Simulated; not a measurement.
# GePtS3: a trial structure relaxed, part 2 of 2

Aim: relax GePtS3 from this start, cubic perovskite type (Pm-3m, No. 221), and see where it ends.

DFT PBE, scalar-relativistic, plane waves, PAW.

**4. Relaxing cell and atoms**

Input file input.yaml:

```yaml
crystal:
  lattice:
    - [4.7171306153, 0.0, 0.0]
    - [0.0, 4.7171306153, 0.0]
    - [0.0, 0.0, 4.7171306153]
  atoms:
    - { symbol: Ge, position: [0.0, 0.0, 0.0] }
    - { symbol: Pt, position: [0.5, 0.5, 0.5] }
    - { symbol: S, position: [0.0, 0.5, 0.5] }
    - { symbol: S, position: [0.5, 0.0, 0.5] }
    - { symbol: S, position: [0.5, 0.5, 0.0] }
basis:
  ecutwfc: 420
kpoints:
  mp_grid: { grid: [8, 8, 8] }
hamiltonian:
  xc: pbe
scf:
  occupations: { method: gaussian, width: 0.1 }
output:
  forces: true
  stress: true
  eigenvalues: true
relax:
  adjacent_minimum: "off"
  f_tol: 0.01
  max_steps: 80
  cell: { stress_tol: 0.05 }
```

Run with:

```sh
> dft run input.yaml --threads 1 --pin off --max-ram 2560MiB --backend cpu --events-out ev --progress --plain --runs-dir out
```

The program printed (excerpt; [...] marks lines left out):

```text
Warning: RAYON_NUM_THREADS=1 ignored (pool sized by the plan → 1); use --threads N
[...]
Pseudopotentials: kind: paw
Pseudopotential: Ge, paw, valence charge 14, recommended cutoff 420 eV (normal), Ge.paw
Pseudopotential: Pt, paw, valence charge 18, recommended cutoff 420 eV (normal), Pt.paw
Pseudopotential: S, paw, valence charge 6, recommended cutoff 420 eV (normal), S.paw
Functional definition: PBE
[...]
Crystal: 5 atoms, lattice volume = 104.962 Å³
Basis set: ecut = 420 eV, 2103 PW (Γ), exchange–correlation on 64×64×64 points (8 copies of the dense FFT grid, shifted against one another)
Bands: 30, of which v1, the nominal top of the filled ones, is band 25 counted from 1 (24 counted from 0)
Symmetry: 48 space group operations
Space group: Pm-3m (ITA 221), of the structure as read, at distance tolerance 4.7e-5 Å
k-points: 35 of 512
[...]
--- Stress (GPa, compression-positive) ---
        0.009922       0.000000      -0.000000
        0.000000       0.009922       0.000000
       -0.000000       0.000000       0.009922
  P = ⅓ Tr σ = 0.0099 GPa (0.099 kbar)
--- Band table (eV; the first three rows and the last of 35) ---
[...]
--- Relaxed structure (2 steps of the walk, 2 accepted, 1 SCFs on fresh bases) ---
  F+E_penalty+E_count = -19521.80705337 eV   max|allowed force component| = 1.178e-29 eV/Å   (the final SCF, on the basis selected at the relaxed cell)
  cell:  # Å, volume = 105.2286 Å³
    - [4.7211154372132835, 3.209883240645393e-35, -7.222237291452133e-35]
    - [3.209883240645393e-35, 4.7211154372132835, 0.0]
    - [-2.407412430484045e-35, 8.024708101613482e-36, 4.7211154372132835]
  atoms:
    - { symbol: Ge, position: [-1.8872512288195945e-37, -5.980725725132519e-38, 1.6613127014256998e-38] }
    - { symbol: Pt, position: [0.5, 0.5, 0.5] }
    - { symbol: S, position: [-4.94406659944288e-37, 0.5, 0.5] }
    - { symbol: S, position: [0.5, 1.4951814312831305e-37, 0.5] }
    - { symbol: S, position: [0.5, 0.5, -9.967876208555506e-39] }
```

It took 38 s on 1 thread of Intel Xeon at 2.50GHz (Skylake/Cascade Lake), shared host; peak memory 0.45 GiB.

The steps of the relaxation:

| step | E - E(step 1) (eV/cell) | largest force component (eV/Å) | pressure (GPa) | volume (Å³) |
| --- | --- | --- | --- | --- |
| 1 | 0.0000 | 0.0000 | 0.22 | 104.96 |
| 2 | -0.0002 | 0.0000 | 0.01 | 105.23 |
| 3 | -0.0002 | 0.0000 | 0.01 | 105.23 |

Step 1 is the start. Step 3 repeats the geometry before it on a plane-wave basis chosen anew for that cell, so its energy need not be comparable with the rows above.

|  | before | after | change |
| --- | --- | --- | --- |
| a (Å) | 4.717 | 4.721 | +0.1 % |
| b (Å) | 4.717 | 4.721 | +0.1 % |
| c (Å) | 4.717 | 4.721 | +0.1 % |
| volume (Å³/atom) | 20.99 | 21.05 | +0.3 % |
| shortest distance (Å) | 2.359 | 2.361 | +0.1 % |
| space group (0.01 Å) | Pm-3m | Pm-3m | same |

The run keeps the 48 symmetry operations of the start, so it could not have lowered the symmetry.

**5. Changed: chi_scale 0.0**

Input file input.yaml:

```yaml
crystal:
  lattice:
    - [4.7211154372, 0.0, 0.0]
    - [0.0, 4.7211154372, 0.0]
    - [0.0, 0.0, 4.7211154372]
  atoms:
    - { symbol: Ge, position: [0.0, 0.0, 0.0] }
    - { symbol: Pt, position: [0.5, 0.5, 0.5] }
    - { symbol: S, position: [0.0, 0.5, 0.5] }
    - { symbol: S, position: [0.5, 0.0, 0.5] }
    - { symbol: S, position: [0.5, 0.5, 0.0] }
basis:
  ecutwfc: 420
kpoints:
  mp_grid: { grid: [8, 8, 8] }
hamiltonian:
  xc: pbe
scf:
  occupations: { method: gaussian, width: 0.1 }
  initial_density: { chi_scale: 0.0 }
output:
  forces: true
  eigenvalues: true
  stress: true
```

Run with:

```sh
> dft run input.yaml --threads 1 --pin off --max-ram 2560MiB --backend cpu --events-out ev --progress --plain --runs-dir out
```

The program printed (excerpt; [...] marks lines left out):

```text
Warning: RAYON_NUM_THREADS=1 ignored (pool sized by the plan → 1); use --threads N
[...]
Pseudopotentials: kind: paw
Pseudopotential: Ge, paw, valence charge 14, recommended cutoff 420 eV (normal), Ge.paw
Pseudopotential: Pt, paw, valence charge 18, recommended cutoff 420 eV (normal), Pt.paw
Pseudopotential: S, paw, valence charge 6, recommended cutoff 420 eV (normal), S.paw
Functional definition: PBE
[...]
Crystal: 5 atoms, lattice volume = 105.229 Å³
Basis set: ecut = 420 eV, 2103 PW (Γ), exchange–correlation on 64×64×64 points (8 copies of the dense FFT grid, shifted against one another)
Bands: 30, of which v1, the nominal top of the filled ones, is band 25 counted from 1 (24 counted from 0)
Symmetry: 48 space group operations
Space group: Pm-3m (ITA 221), of the structure as read, at distance tolerance 4.7e-5 Å
k-points: 35 of 512
[...]
SCF iter   1: F=—  HF=-19524.214272 eV  |F-HF|=—  |Δ(HF+E_count)|=         —  Δρ=8.58e-2  dr2=1.29e1  ethr=3.10e-3  ⟨swp⟩=5.8  Hψ=4102  notcnv=0
[...]
SCF iter  10: F=-19521.807053 eV  HF=-19521.807053 eV  |F-HF|=5.39e-9  |Δ(HF+E_count)|=   8.92e-8  Δρ=2.96e-6  dr2=2.23e-8  ethr=2.00e-10  ⟨swp⟩=5.6  Hψ=3766  notcnv=0
[...]
SCF converged after 10 iterations
Free energy (F): -19521.807053 eV
[...]
E sigma→0 (E₀):  -19521.791526 eV
Entropy (-TS):   -0.031055 eV (-6.211 meV/atom)
Fermi energy:    7.939682 eV
[...]
--- Forces (eV/Å), atoms counted from 1 ---
  atom   1  Ge    -0.00000000    -0.00000000    -0.00000000
  atom   2  Pt     0.00000000     0.00000000     0.00000000
  atom   3  S      0.00000000     0.00000000    -0.00000000
  atom   4  S     -0.00000000     0.00000000    -0.00000000
  atom   5  S     -0.00000000    -0.00000000     0.00000000
[...]
--- Stress (GPa, compression-positive) ---
        0.009754       0.000000       0.000000
        0.000000       0.009754       0.000000
        0.000000       0.000000       0.009754
  P = ⅓ Tr σ = 0.0098 GPa (0.098 kbar)
--- Band table (eV; the first three rows and the last of 35) ---
[...]
```

Wall time 12 s (1 thread of Intel Xeon at 2.50GHz (Skylake/Cascade Lake), shared host); peak memory 0.41 GiB.

```
    run     ending  energy change  pressure (GPa)  gap (eV)  force (eV/Å)  cycles  time
 step 4  converged              0             0.0      0.00          0.00       -  38 s
variant  converged   0.0 meV/atom             0.0      0.00          0.00      10  12 s
```

The changed start doesn't alter the result here (within 0.5 meV/atom).

**6. Results**

What follows sums up all 2 parts. Changes of volume or cell count from the first structure of part 1.

Formation energies count from the elements, computed with the same settings in runs not shown here.

| quantity | value |
| --- | --- |
| cell | a = 4.721 Å, b = 4.721 Å, c = 4.721 Å, α = 90.00°, β = 90.00°, γ = 90.00° |
| space group | Pm-3m (No. 221) |
| volume | 21.05 Å³/atom |
| gap on the mesh | none (metal) |
| formation energy from the elements | +0.477 eV/atom |

The space group stayed Pm-3m, and from the first guess the volume went from 18.22 to 21.05 Å³/atom. The formation energy of +0.48 eV/atom is positive, so the elements lie lower than this structure; another structure of the compound can lie lower. The runs treat Pt without spin-orbit coupling.
